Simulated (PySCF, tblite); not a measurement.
# CH₁₂BGe₂NOSi, a small molecule taken as a stand-in for a surface group (Ge site with back bonds C, O[GeH3], [BH][SiH3]): infrared bands, NMR shifts and electronic excitations, part 2 of 2

tblite 0.8.0 and PySCF 2.14.0. Atoms count from 0, parts from 1. Earlier steps stand in the parts before.

## Step 4: Shielding tensors: PBE0/pcSseg-1

What the job is given:

```
{"job": {"kind": "nmr", "xc": "PBE0", "basis": "pcSseg-1"}, "charge": 0, "multiplicity": 1}
Ge     0.123438     1.015902    -0.147027
C      1.273310     2.484205    -0.825357
O      1.381930    -0.205467     0.401075
Ge     1.616091    -1.876642     0.663021
B     -1.061757    -0.187964    -1.265813
Si    -2.222119    -1.511519    -0.414109
N     -0.707289     1.683329     1.337275
H      2.002739     2.771634    -0.072337
H      0.666544     3.352021    -1.070090
H      1.811241     2.174061    -1.716998
H      3.010361    -1.975805     1.204577
H      0.604092    -2.404466     1.644693
H      1.484107    -2.619280    -0.642507
H     -0.915604    -0.178520    -2.425827
H     -3.569716    -1.561432    -1.007563
H     -2.464566    -1.344565     1.031714
H     -1.667142    -2.872857    -0.555217
H     -0.132579     2.230702     1.963141
H     -1.233082     1.026660     1.897351
```

With the program's defaults for keys left out, this is: GIAO PBE0/pcSseg-1 NMR shielding, non-relativistic, gas phase.

Standard output:

```text
coarse grid: 71568 points
cycle   1  E = -4642.0512517976  dE = -9.391e-01  |g| = 1.520e+00  |ddm| = 4.070e+00
cycle   2  E = -4640.7614454107  dE =  1.290e+00  |g| = 2.716e+00  |ddm| = 2.479e+00
cycle   3  E = -4642.1491152968  dE = -1.388e+00  |g| = 8.599e-01  |ddm| = 2.307e+00
cycle   4  E = -4642.2972619665  dE = -1.481e-01  |g| = 1.282e-01  |ddm| = 7.178e-01
cycle   5  E = -4642.2991215777  dE = -1.860e-03  |g| = 8.743e-02  |ddm| = 2.226e-01
cycle   6  E = -4642.3009435882  dE = -1.822e-03  |g| = 2.185e-02  |ddm| = 9.002e-02
cycle   7  E = -4642.3010306684  dE = -8.708e-05  |g| = 5.166e-03  |ddm| = 1.819e-02
cycle   8  E = -4642.3010376747  dE = -7.006e-06  |g| = 1.371e-03  |ddm| = 6.899e-03
final grid: 147088 points
cycle   9  E = -4642.3009927799  dE =  6.801e-08  |g| = 1.723e-03  |ddm| = 4.567e-03
cycle  10  E = -4642.3009921253  dE =  6.546e-07  |g| = 2.408e-03  |ddm| = 3.732e-03
cycle  11  E = -4642.3009935377  dE = -1.412e-06  |g| = 3.448e-04  |ddm| = 2.088e-03
cycle  12  E = -4642.3009935627  dE = -2.503e-08  |g| = 4.484e-05  |ddm| = 3.023e-04
cycle  13  E = -4642.3009935631  dE = -4.384e-10  |g| = 1.664e-05  |ddm| = 5.230e-05
converged SCF energy = -4642.3009935631

GIAO shielding tensors (ppm)
atom      isotropic    diamagn.    paramagn.     s11        s22        s33       span
  0 Ge    1298.115    2758.098   -1459.983   1208.074   1246.385   1439.886    231.812
  1 C      183.507     252.556     -69.049    175.344    178.255    196.923     21.579
  2 O      300.005     413.902    -113.897    170.635    347.949    381.432    210.797
  3 Ge    1411.287    2758.032   -1346.745   1275.412   1313.539   1644.909    369.497
  4 B      -38.005     199.986    -237.991   -183.117    -83.895    152.996    336.114
  5 Si     459.701     880.941    -421.240    433.760    459.000    486.345     52.585
  6 N      234.455     323.286     -88.831    213.966    227.829    261.569     47.604
  7 H       30.936      30.385       0.551     26.253     29.020     37.536     11.283
  8 H       31.230      29.127       2.103     26.237     28.010     39.443     13.206
  9 H       31.106      30.847       0.260     26.181     28.089     39.049     12.868
 10 H       26.814      29.478      -2.664     19.436     22.306     38.699     19.264
 11 H       26.674      30.818      -4.143     20.003     23.624     36.396     16.393
 12 H       27.195      30.673      -3.477     20.333     23.591     37.662     17.328
 13 H       18.395      31.106     -12.712      1.628     26.150     27.406     25.778
 14 H       27.656      28.589      -0.933     24.111     25.460     33.396      9.285
 15 H       27.639      30.179      -2.540     24.126     28.146     30.643      6.517
 16 H       27.545      29.178      -1.633     24.464     26.670     31.501      7.037
 17 H       30.602      32.795      -2.193     23.470     27.263     41.074     17.604
 18 H       30.552      34.789      -4.237     22.272     26.769     42.616     20.343
```

Run time: 45 s. Hardware: 1 thread of Intel Xeon 6975P-C, shared host; peak memory 1.1 GiB.

Shifts follow as δ = σ(reference) − σ, with reference shieldings (ppm) from runs at the same level and on the same kind of geometry: ¹H TMS 31.72, ¹³C TMS 186.9, ²⁹Si TMS 349.2, ¹⁵N NH3 267.7, ¹⁷O H2O 336.1, ¹¹B BF3·OEt2 100.1, ⁷³Ge GeMe4 1331. The references are single molecules in the gas phase, so shifts against H2O, NH3, PH3, H3PO4 or CFCl3 are not on the usual liquid scales and can be off by tens of ppm.

| atoms | environment | σ (ppm) | δ (ppm) |
| --- | --- | --- | --- |
| C1 | carbon bonded to Ge, 3 H | 183.5 | 3.4 |
| H13 | hydrogen on a boron bonded to Ge, Si | 18.39 | 13.32 |
| H11 | hydrogen on a germanium bonded to O | 26.67 | 5.04 |
| H10 | hydrogen on a germanium bonded to O | 26.81 | 4.90 |
| H12 | hydrogen on a germanium bonded to O | 27.20 | 4.52 |
| H16 | hydrogen on a silicon bonded to B | 27.55 | 4.17 |
| H15 | hydrogen on a silicon bonded to B | 27.64 | 4.08 |
| H14 | hydrogen on a silicon bonded to B | 27.66 | 4.06 |
| H18 | hydrogen on a nitrogen bonded to Ge | 30.55 | 1.16 |
| H17 | hydrogen on a nitrogen bonded to Ge | 30.60 | 1.11 |
| H7 | hydrogen on a carbon bonded to Ge | 30.94 | 0.78 |
| H9 | hydrogen on a carbon bonded to Ge | 31.11 | 0.61 |
| H8 | hydrogen on a carbon bonded to Ge | 31.23 | 0.49 |
| Ge0 | germanium bonded to C, B, N, O | 1298 | 33 |
| Ge3 | germanium bonded to O, 3 H | 1411 | -80 |
| O2 | oxygen bonded to 2 Ge | 300.0 | 36.1 |
| B4 | boron bonded to Ge, Si, H | -38.0 | 138.1 |
| Si5 | silicon bonded to B, 3 H | 459.7 | -110.5 |
| N6 | nitrogen bonded to Ge, 2 H | 234.5 | 33.3 |

Charges from the same density, by scheme (e):

| atoms | Mulliken | IAO | Hirshfeld | ESP fit |
| --- | --- | --- | --- | --- |
| Ge0 | 0.96 | 1.10 | 0.43 | 0.86 |
| C1 | -0.54 | -0.68 | -0.20 | -0.78 |
| O2 | -0.93 | -0.84 | -0.36 | -0.54 |
| Ge3 | 0.54 | 0.74 | 0.36 | 0.43 |
| B4 | -0.26 | -0.35 | 0.04 | 0.13 |
| Si5 | 0.31 | 0.43 | 0.23 | 0.19 |
| N6 | -0.68 | -0.80 | -0.33 | -1.07 |

Mayer bond orders: Ge0–C1 1.01, Ge0–O2 0.66, O2–Ge3 0.87, Ge0–B4 0.98, B4–Si5 0.91, Ge0–N6 0.98.

## Step 5: TDDFT and polarisability: wB97X-D/def2-SVP

Same as in step 4 but for these lines:

```diff
@@ -1,2 +1,2 @@
-{"job": {"kind": "nmr", "xc": "PBE0", "basis": "pcSseg-1"}, "charge": 0, "multiplicity": 1}
+{"job": {"kind": "uv", "xc": "wB97X-D", "basis": "def2-SVP", "nstates": 6, "ntriplets": 2, "ip": false}, "charge": 0, "multiplicity": 1}
 Ge     0.123438     1.015902    -0.147027
```

Level: TDDFT wB97X-D/def2-SVP, vertical, gas phase, core orbitals frozen in the response.

Standard output:

```text
coarse grid: 71568 points
cycle   1  E = -4642.7606625506  dE = -8.278e-01  |g| = 1.004e+00  |ddm| = 4.206e+00
cycle   2  E = -4642.5407427927  dE =  2.199e-01  |g| = 1.474e+00  |ddm| = 2.012e+00
cycle   3  E = -4642.9461954907  dE = -4.055e-01  |g| = 1.818e-01  |ddm| = 1.323e+00
cycle   4  E = -4642.9521375092  dE = -5.942e-03  |g| = 6.631e-02  |ddm| = 2.084e-01
cycle   5  E = -4642.9530034685  dE = -8.660e-04  |g| = 1.030e-02  |ddm| = 7.086e-02
cycle   6  E = -4642.9530406359  dE = -3.717e-05  |g| = 4.825e-03  |ddm| = 1.767e-02
cycle   7  E = -4642.9530487400  dE = -8.104e-06  |g| = 1.167e-03  |ddm| = 7.835e-03
final grid: 147088 points
cycle   8  E = -4642.9522917898  dE = -2.888e-06  |g| = 1.215e-03  |ddm| = 5.193e-03
cycle   9  E = -4642.9522920568  dE = -2.670e-07  |g| = 1.201e-03  |ddm| = 1.977e-03
cycle  10  E = -4642.9522923057  dE = -2.489e-07  |g| = 2.345e-04  |ddm| = 9.814e-04
cycle  11  E = -4642.9522923420  dE = -3.629e-08  |g| = 1.563e-04  |ddm| = 4.452e-04
cycle  12  E = -4642.9522923593  dE = -1.729e-08  |g| = 4.499e-05  |ddm| = 3.891e-04
cycle  13  E = -4642.9522923613  dE = -1.991e-09  |g| = 1.889e-05  |ddm| = 1.030e-04
cycle  14  E = -4642.9522923618  dE = -5.102e-10  |g| = 1.008e-05  |ddm| = 5.817e-05
converged SCF energy = -4642.9522923618

Static polarisability (au): isotropic 110.030, principal 97.716 106.924 125.449

Singlet excitations
state   eV       nm        f      main configurations
  1   3.3290    372.4   0.00314   H-1->L 0.69, H->L 0.17
  2   3.8797    319.6   0.00675   H->L 0.80, H-1->L 0.17
  3   4.5860    270.4   0.01374   H-3->L 0.39, H-5->L 0.29, H-4->L 0.17
  4   4.7493    261.1   0.00465   H-2->L 0.92
  5   5.4361    228.1   0.02234   H-4->L 0.53, H-3->L 0.30
  6   5.9591    208.1   0.00448   H-5->L 0.60, H-4->L 0.19, H-3->L 0.14

Triplet excitations (Tamm-Dancoff, eV): 2.6875 3.7427
```

Wall time 40 s (1 thread of Intel Xeon 6975P-C, shared host); peak memory 0.99 GiB.

Frontier orbitals and where they lie:

| orbital | eV | atoms |
| --- | --- | --- |
| HOMO−3 | -10.45 | O2 22 %, B4 13 %, Si5 12 % |
| HOMO−2 | -9.95 | O2 36 %, N6 18 %, Ge3 10 % |
| HOMO−1 | -9.37 | O2 32 %, B4 20 %, Ge0 14 % |
| HOMO | -9.00 | N6 60 %, O2 20 %, Ge0 6 % |
| LUMO | -1.15 | B4 71 %, Si5 8 %, Ge0 7 % |
| LUMO+1 | 2.57 | Si5 29 %, Ge3 24 %, Ge0 12 % |
| LUMO+2 | 2.80 | Ge3 28 %, Si5 16 %, Ge0 9 % |

With each of the 6 states as a Gaussian band of 0.4 eV half-width at 1/e, the curve within the window shown has maxima at 267 nm (ε 750), 228 nm (ε 950) L/(mol cm). Beyond the last state computed it falls off for lack of states. The curve at chosen wavelengths:

(nm, ε (L/mol/cm)): (198, 116), (208, 346), (218, 729), (229, 949), (239, 732), (249, 593), (259, 686), (270, 739), (280, 617), (290, 453), (300, 357), (311, 327), (321, 317), (331, 294), (341, 261), (352, 224), (362, 195), (372, 169), (382, 144), (393, 115), (403, 90), (413, 67), (423, 48), (434, 32), (444, 21), (454, 14)

Further results of this job:

| property | computed |
| --- | --- |
| dipole moment (D) | 0.77 |
| polarisability (Å³) | 16.30 |
| HOMO–LUMO gap (eV) | 7.85 |
| −ε(HOMO) (eV) | 9.00 |

## Step 6: TDDFT and polarisability: PBE0/6-31G* in dimethylsulfoxide

Same as in step 5 but for these lines:

```diff
@@ -1,2 +1,2 @@
-{"job": {"kind": "uv", "xc": "wB97X-D", "basis": "def2-SVP", "nstates": 6, "ntriplets": 2, "ip": false}, "charge": 0, "multiplicity": 1}
+{"job": {"kind": "uv", "xc": "PBE0", "basis": "6-31G*", "nstates": 3, "ntriplets": 0, "tda": false, "solvent": "dimethylsulfoxide"}, "charge": 0, "multiplicity": 1}
 Ge     0.123438     1.015902    -0.147027
```

With the program's defaults for keys left out, this is: TDDFT PBE0/6-31G*, vertical, IEF-PCM dimethylsulfoxide (non-equilibrium linear response), core orbitals frozen in the response.

Standard output:

```text
coarse grid: 71568 points
cycle   1  E = -4641.9808378185  dE = -7.865e-01  |g| = 1.034e+00  |ddm| = 3.937e+00
cycle   2  E = -4641.2101353287  dE =  7.707e-01  |g| = 2.097e+00  |ddm| = 2.265e+00
cycle   3  E = -4642.1327938228  dE = -9.227e-01  |g| = 4.129e-01  |ddm| = 1.836e+00
cycle   4  E = -4642.1673419203  dE = -3.455e-02  |g| = 8.663e-02  |ddm| = 3.934e-01
cycle   5  E = -4642.1683552282  dE = -1.013e-03  |g| = 4.370e-02  |ddm| = 1.114e-01
cycle   6  E = -4642.1688396079  dE = -4.844e-04  |g| = 8.127e-03  |ddm| = 4.427e-02
cycle   7  E = -4642.1688534575  dE = -1.385e-05  |g| = 2.049e-03  |ddm| = 8.131e-03
cycle   8  E = -4642.1688547502  dE = -1.293e-06  |g| = 6.378e-04  |ddm| = 3.067e-03
final grid: 147088 points
cycle   9  E = -4642.1687758103  dE = -1.044e-07  |g| = 7.256e-04  |ddm| = 2.941e-03
cycle  10  E = -4642.1687757375  dE =  7.280e-08  |g| = 9.207e-04  |ddm| = 1.504e-03
cycle  11  E = -4642.1687759491  dE = -2.116e-07  |g| = 8.447e-05  |ddm| = 8.177e-04
cycle  12  E = -4642.1687759506  dE = -1.447e-09  |g| = 3.040e-05  |ddm| = 8.507e-05
cycle  13  E = -4642.1687759507  dE = -1.774e-10  |g| = 7.860e-06  |ddm| = 3.335e-05
converged SCF energy = -4642.1687759507

Static polarisability (au): isotropic 140.507, principal 128.674 133.997 158.851

Singlet excitations
state   eV       nm        f      main configurations
  1   3.1659    391.6   0.00475   H->L 0.54, H-1->L 0.42
  2   3.3424    370.9   0.00889   H-1->L 0.54, H->L 0.44
  3   4.1891    296.0   0.00855   H-2->L 0.98
```

Wall time 24 s (1 thread of Intel Xeon 6975P-C, shared host); peak memory 0.94 GiB.

In short: HOMO -7.05 eV, LUMO -2.70 eV; lowest singlet 3.17 eV.

## Step 7: Run by run: electronic excitations

Excitations and ground-state properties, with basis size and wall time:

| run | lowest singlet (eV) | brightest (eV) | f | gap (eV) | α (Å³) | μ (D) | functions | time |
| --- | --- | --- | --- | --- | --- | --- | --- | --- |
| wB97X-D/def2-SVP | 3.33 | 5.44 | 0.022 | 7.85 | 16.30 | 0.77 | 198 | 40 s |
| PBE0/6-31G* in dimethylsulfoxide | 3.17 | 3.34 | 0.009 | 4.34 | 20.82 | 0.77 | 162 | 24 s |

## Step 8: What came out

The summary covers parts 1 to 2.

```
                                   quantity                                                                        value
  strongest single infrared mode (GFN2-xTB)                                                                    2003 cm⁻¹
     ¹³C shifts against TMS (PBE0/pcSseg-1)                                                                      3.4 ppm
      ¹H shifts against TMS (PBE0/pcSseg-1)  13.32, 5.04, 4.90, 4.52, 4.17, 4.08, 4.06, 1.16, 1.11, 0.78, 0.61, 0.49 ppm
  ⁷³Ge shifts against GeMe4 (PBE0/pcSseg-1)                                                                  33, -80 ppm
     ¹⁷O shifts against H2O (PBE0/pcSseg-1)                                                                     36.1 ppm
¹¹B shifts against BF3·OEt2 (PBE0/pcSseg-1)                                                                    138.1 ppm
    ²⁹Si shifts against TMS (PBE0/pcSseg-1)                                                                   -110.5 ppm
          lowest singlet (wB97X-D/def2-SVP)                                                  3.33 eV (372 nm), f = 0.003
   brightest single state of those computed                                                  state 5, 5.44 eV, f = 0.022
                             lowest triplet                                                                      2.69 eV
                range of the lowest singlet                                                              3.17 to 3.33 eV
```

**Reading.** No mode is imaginary at GFN2-xTB; the softest lies at 39 cm⁻¹. At PBE0/pcSseg-1: The largest span, 369 ppm, is at Ge3, where the paramagnetic term is -1347 ppm. The first singlet state (HOMO−1→LUMO 0.69, HOMO→LUMO 0.17) lies at 3.33 eV and is weak; of the 6 states computed, the strongest absorption comes from state 5 at 5.44 eV. The lowest triplet lies 0.64 eV below the lowest singlet (triplets in Tamm-Dancoff, singlets in full TDDFT). The lowest singlet runs from 3.17 eV (PBE0/6-31G* in dimethylsulfoxide) to 3.33 eV (wB97X-D/def2-SVP), while the orbital gap spans 4.34 to 7.85 eV. The lowest state need not be the same one in every run. The runs solved for a few states only, so the brightest column depends on that window. Spin-orbit coupling is left out, which matters for shieldings and couplings at and beside the heavy atoms. A capped cluster stands for the solid here, so long-range fields and strain are missing, and bands or shifts of the capping hydrogens have no counterpart in it.
